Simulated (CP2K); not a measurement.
# BLYP-D3(BJ)/DZVP-MOLOPT-SR-GTH (core potential) run of Ge2SiH8 (SMILES [GeH3][SiH2][GeH3])

What is the vertical ionisation energy of Ge2SiH8 at BLYP-D3(BJ)/DZVP-MOLOPT-SR-GTH (core potential)? 

Program for the calculation: CP2K 2026.2.

1 further run of the same task is left out (set aside as unsound or not needed).

## Step 1: Starting point

The species is Ge2SiH8 (11 atoms), meant as a singlet with charge 0. As SMILES, `[GeH3][SiH2][GeH3]`. Geometry: relaxed at PBE0-D4/def2-TZVP.

Bond lengths: Ge1–Si2 2.379 Å, Si2–Ge3 2.379 Å, Ge1–H4 1.538 Å, Ge1–H5 1.538 Å, Ge1–H6 1.538 Å, Si2–H7 1.489 Å, Si2–H8 1.489 Å, Ge3–H9 1.538 Å, Ge3–H10 1.538 Å, Ge3–H11 1.538 Å. Some angles: Ge1–Si2–Ge3 110.5°, Ge1–Si2–H7 109.5°, Ge1–Si2–H8 109.5°, Ge3–Si2–H7 109.5°, Ge3–Si2–H8 109.5°, Si2–Ge1–H4 111.3°, Si2–Ge1–H5 110.1°, Si2–Ge1–H6 110.1°, Si2–Ge3–H9 110.1°, Si2–Ge3–H10 110.1°.

## Step 2: The energy at BLYP-D3(BJ)/DZVP-MOLOPT-SR-GTH (core potential)

The input, molecule.inp:

```
&global
    project molecule
    run_type ENERGY
    print_level MEDIUM
&end global
&force_eval
    method QUICKSTEP
    &dft
        basis_set_file_name BASIS_MOLOPT
        potential_file_name GTH_POTENTIALS
        charge 0
        multiplicity 1
        &qs
            method GPW
            eps_default 1.0E-10
        &end qs
        &mgrid
            cutoff 400
            rel_cutoff 50
            ngrids 4
        &end mgrid
        &poisson
            periodic NONE
            poisson_solver MULTIPOLE
        &end poisson
        &scf
            scf_guess ATOMIC
            eps_scf 1.0E-06
            max_scf 40
            &ot ON
                minimizer DIIS
                preconditioner FULL_ALL
            &end ot
            &outer_scf
                eps_scf 1.0E-06
                max_scf 10
            &end outer_scf
        &end scf
        &xc
            &xc_functional BLYP
            &end xc_functional
            &vdw_potential
                potential_type PAIR_POTENTIAL
                &pair_potential
                    type DFTD3(BJ)
                    parameter_file_name dftd3.dat
                    reference_functional BLYP
                    r_cutoff 15
                &end pair_potential
            &end vdw_potential
        &end xc
        # extra output
        &print
            &moments
                periodic F
                reference COM
                max_moment 1
            &end moments
            &mo_cubes
                nlumo 1
                nhomo -1
                write_cube F
            &end mo_cubes
            &hirshfeld OFF
            &end hirshfeld
        &end print
    &end dft
    &subsys
        # vacuum box
        &cell
            abc [angstrom] 12.3 11.3 10.9
            periodic NONE
        &end cell
        &coord
            Ge    -1.314800     1.329100    -0.648100
            Si    -0.420300    -0.850100    -0.318100
            Ge     1.631200    -0.735900     0.880400
            H     -2.643400     1.277800    -1.421300
            H     -0.321200     2.193400    -1.442700
            H     -1.566300     2.008100     0.708900
            H     -0.189900    -1.498600    -1.638400
            H     -1.395700    -1.678400     0.443000
            H      1.405900    -0.077200     2.251900
            H      2.652000     0.110600     0.101200
            H      2.227800    -2.135700     1.103800
        &end coord
        &topology
            &center_coordinates
            &end center_coordinates
        &end topology
        &kind Ge
            basis_set DZVP-MOLOPT-SR-GTH-q4
            potential GTH-BLYP-q4
        &end kind
        &kind Si
            basis_set DZVP-MOLOPT-SR-GTH-q4
            potential GTH-BLYP-q4
        &end kind
        &kind H
            basis_set DZVP-MOLOPT-SR-GTH-q1
            potential GTH-BLYP-q1
        &end kind
    &end subsys
&end force_eval
```

Run with:

```bash
$ OMP_NUM_THREADS=1 cp2k.psmp -i molecule.inp > molecule.out 2>&1
```

Standard output:

```text
CP2K| version string:                                       CP2K version 2026.2
[...]
 GLOBAL| Method name                                                        CP2K
[...]
 GLOBAL| Run type                                                         ENERGY
[...]
 DFT| Spin restricted Kohn-Sham (RKS) calculation                            RKS
 DFT| Multiplicity                                                             1
[...]
 DFT| Charge                                                                   0
[...]
 FUNCTIONAL| BECKE88:
 FUNCTIONAL| LYP:
[...]
 QS| Method:                                                                 GPW
[...]
 QS| Density cutoff [a.u.]:                                                200.0
[...]
 QS| Relative density cutoff [a.u.]:                                        25.0
[...]
                             - Atoms:                                         11
[...]
                             - Spherical basis functions:                     79
[...]
 Number of electrons:                                                         20
[...]
     1 OT DIIS     0.15E+00    1.3     0.18515689       -14.7313362352 -1.47E+01
[...]
    20 OT DIIS     0.15E+00    1.4     0.00000081       -16.3612554497 -5.25E-11
  *** SCF run converged in    20 steps ***
[...]
  Overlap energy of the core charge distribution:               0.00000371634938
  Self energy of the core charge distribution:                -38.25851250051115
  Core Hamiltonian energy:                                     10.15504581989298
  Hartree energy:                                              17.99671934159689
  Exchange-correlation energy:                                 -6.23461542317616
  Dispersion energy:                                           -0.01989640386398
  Total energy:                                               -16.36125544971205
[...]
                     Mulliken Population Analysis
 #  Atom  Element  Kind  Atomic population                           Net charge
       1     Ge       1          4.059442                             -0.059442
       2     Si       2          4.286920                             -0.286920
       3     Ge       1          4.059161                             -0.059161
       4     H        3          0.946591                              0.053409
       5     H        3          0.946685                              0.053315
       6     H        3          0.946622                              0.053378
       7     H        3          0.957386                              0.042614
       8     H        3          0.957375                              0.042625
       9     H        3          0.946588                              0.053412
      10     H        3          0.946673                              0.053327
      11     H        3          0.946556                              0.053444
 # Total charge                             20.000000                  0.000000
[...]
  Dipole moment [Debye]
    X=  0.8310150E-01 Y=  0.1597206E+00 Z=  0.6564185E-01  Total=      0.1916386
[...]
 HOMO - LUMO gap [eV] :    6.372781
 ENERGY| Total FORCE_EVAL ( QS ) energy [hartree]            -16.361255449712051
[...]
```

Run time: 29 s. Hardware: 1 thread of Arm Neoverse V2, shared host; peak memory 1.1 GiB.

## Step 3: The doublet cation, same level

The input, gas.inp:

```
&GLOBAL
 PROJECT gas
 RUN_TYPE ENERGY
 PRINT_LEVEL MEDIUM
&END GLOBAL
&FORCE_EVAL
 METHOD QS
 &DFT
  BASIS_SET_FILE_NAME BASIS_MOLOPT
  POTENTIAL_FILE_NAME GTH_POTENTIALS
  CHARGE 1
  MULTIPLICITY 2
  UNRESTRICTED_KOHN_SHAM T
  &QS
   METHOD GPW
   EPS_DEFAULT 1.0E-10
  &END QS
  &MGRID
   CUTOFF 400
   REL_CUTOFF 50
   NGRIDS 4
  &END MGRID
  # no periodic images
  &POISSON
   PERIODIC NONE
   POISSON_SOLVER MULTIPOLE
  &END POISSON
  &SCF
   SCF_GUESS ATOMIC
   EPS_SCF 1.0E-06
   MAX_SCF 40
   &OT
    MINIMIZER DIIS
    PRECONDITIONER FULL_ALL
   &END OT
   &OUTER_SCF
    EPS_SCF 1.0E-06
    MAX_SCF 6
   &END OUTER_SCF
  &END SCF
  &XC
   &XC_FUNCTIONAL BLYP
   &END XC_FUNCTIONAL
   &VDW_POTENTIAL
    POTENTIAL_TYPE PAIR_POTENTIAL
    &PAIR_POTENTIAL
     TYPE DFTD3(BJ)
     PARAMETER_FILE_NAME dftd3.dat
     REFERENCE_FUNCTIONAL BLYP
     R_CUTOFF 15
    &END PAIR_POTENTIAL
   &END VDW_POTENTIAL
  &END XC
  &PRINT
   &MOMENTS
    PERIODIC F
    REFERENCE COM
    MAX_MOMENT 1
   &END MOMENTS
   &MO_CUBES
    NLUMO 3
    NHOMO -1
    WRITE_CUBE F
   &END MO_CUBES
   &HIRSHFELD OFF
   &END HIRSHFELD
  &END PRINT
 &END DFT
 # structure
 &SUBSYS
  # vacuum box
  &CELL
   ABC 12.3 11.3 10.9
   PERIODIC NONE
  &END CELL
  &COORD
   Ge    -1.314800     1.329100    -0.648100
   Si    -0.420300    -0.850100    -0.318100
   Ge     1.631200    -0.735900     0.880400
   H     -2.643400     1.277800    -1.421300
   H     -0.321200     2.193400    -1.442700
   H     -1.566300     2.008100     0.708900
   H     -0.189900    -1.498600    -1.638400
   H     -1.395700    -1.678400     0.443000
   H      1.405900    -0.077200     2.251900
   H      2.652000     0.110600     0.101200
   H      2.227800    -2.135700     1.103800
  &END COORD
  &TOPOLOGY
   &CENTER_COORDINATES
   &END CENTER_COORDINATES
  &END TOPOLOGY
  &KIND Ge
   BASIS_SET DZVP-MOLOPT-SR-GTH-q4
   POTENTIAL GTH-BLYP-q4
  &END KIND
  &KIND Si
   BASIS_SET DZVP-MOLOPT-SR-GTH-q4
   POTENTIAL GTH-BLYP-q4
  &END KIND
  &KIND H
   BASIS_SET DZVP-MOLOPT-SR-GTH-q1
   POTENTIAL GTH-BLYP-q1
  &END KIND
 &END SUBSYS
&END FORCE_EVAL
```

Run with:

```bash
$ OMP_NUM_THREADS=1 cp2k.psmp gas.inp > gas.out
```

Standard output, shortened:

```text
CP2K| version string:                                       CP2K version 2026.2
[...]
 GLOBAL| Method name                                                        CP2K
[...]
 GLOBAL| Run type                                                         ENERGY
[...]
 DFT| Spin unrestricted (spin-polarized) Kohn-Sham calculation               UKS
 DFT| Multiplicity                                                             2
[...]
 DFT| Charge                                                                   1
[...]
 FUNCTIONAL| BECKE88:
 FUNCTIONAL| LYP:
[...]
 QS| Method:                                                                 GPW
[...]
 QS| Density cutoff [a.u.]:                                                200.0
[...]
 QS| Relative density cutoff [a.u.]:                                        25.0
[...]
                             - Atoms:                                         11
[...]
                             - Spherical basis functions:                     79
[...]
 Number of electrons:                                                         10
[...]
     1 OT DIIS     0.15E+00    2.6     0.09543996       -14.5075460758 -1.45E+01
[...]
    37 OT DIIS     0.15E+00    2.9     0.00000080       -16.0252986485 -5.55E-10
  *** SCF run converged in    37 steps ***
[...]
  Overlap energy of the core charge distribution:               0.00000371634938
  Self energy of the core charge distribution:                -38.25851250051115
  Core Hamiltonian energy:                                      9.87797965125766
  Hartree energy:                                              18.31201884987219
  Exchange-correlation energy:                                 -5.93689196157644
  Dispersion energy:                                           -0.01989640386398
  Total energy:                                               -16.02529864847235
[...]
                     Mulliken Population Analysis
 #  Atom  Element  Kind  Atomic population (alpha,beta) Net charge  Spin moment
       1     Ge       1         1.996020     1.788691     0.215289     0.207329
       2     Si       2         2.254719     1.833673    -0.088392     0.421046
       3     Ge       1         1.995800     1.787957     0.216243     0.207843
[...]
  Dipole moment [Debye]
    X= -0.3550314E+00 Y= -0.7233384E+00 Z= -0.2684537E+00  Total=      0.8493133
[...]
 HOMO - LUMO gap [eV] :    0.596882
 ENERGY| Total FORCE_EVAL ( QS ) energy [hartree]            -16.025298648472347
[...]
```

Run time: 1.8 min. Hardware: 1 thread of Arm Neoverse V2, shared host; peak memory 1.4 GiB.

## Step 4: Outcome

Level: BLYP-D3(BJ)/DZVP-MOLOPT-SR-GTH (core potential).

| quantity | value |
| --- | --- |
| singlet Ge2SiH8: total energy | -16.36126 Eh |
| singlet Ge2SiH8: dipole moment | 0.19 D |
| singlet Ge2SiH8: HOMO energy | -6.42 eV |
| singlet Ge2SiH8: LUMO energy | -0.05 eV |
| singlet Ge2SiH8: HOMO–LUMO gap | 6.37 eV |
| singlet Ge2SiH8: dispersion energy | -52.24 kJ/mol |
| doublet cation: total energy | -16.02530 Eh |
| doublet cation: HOMO energy (highest over α and β) | -12.43 eV |
| doublet cation: LUMO energy (lowest over α and β) | -11.83 eV |
| doublet cation: dispersion energy | -52.24 kJ/mol |
| doublet cation: ⟨S²⟩ | 0.753 |
| vertical ionisation energy (to the doublet cation) | 9.142 eV |

The vertical ionisation energy comes to 9.14 eV (882 kJ/mol). The negative HOMO energy of the first species, 6.42 eV, lies 2.72 eV below that difference.
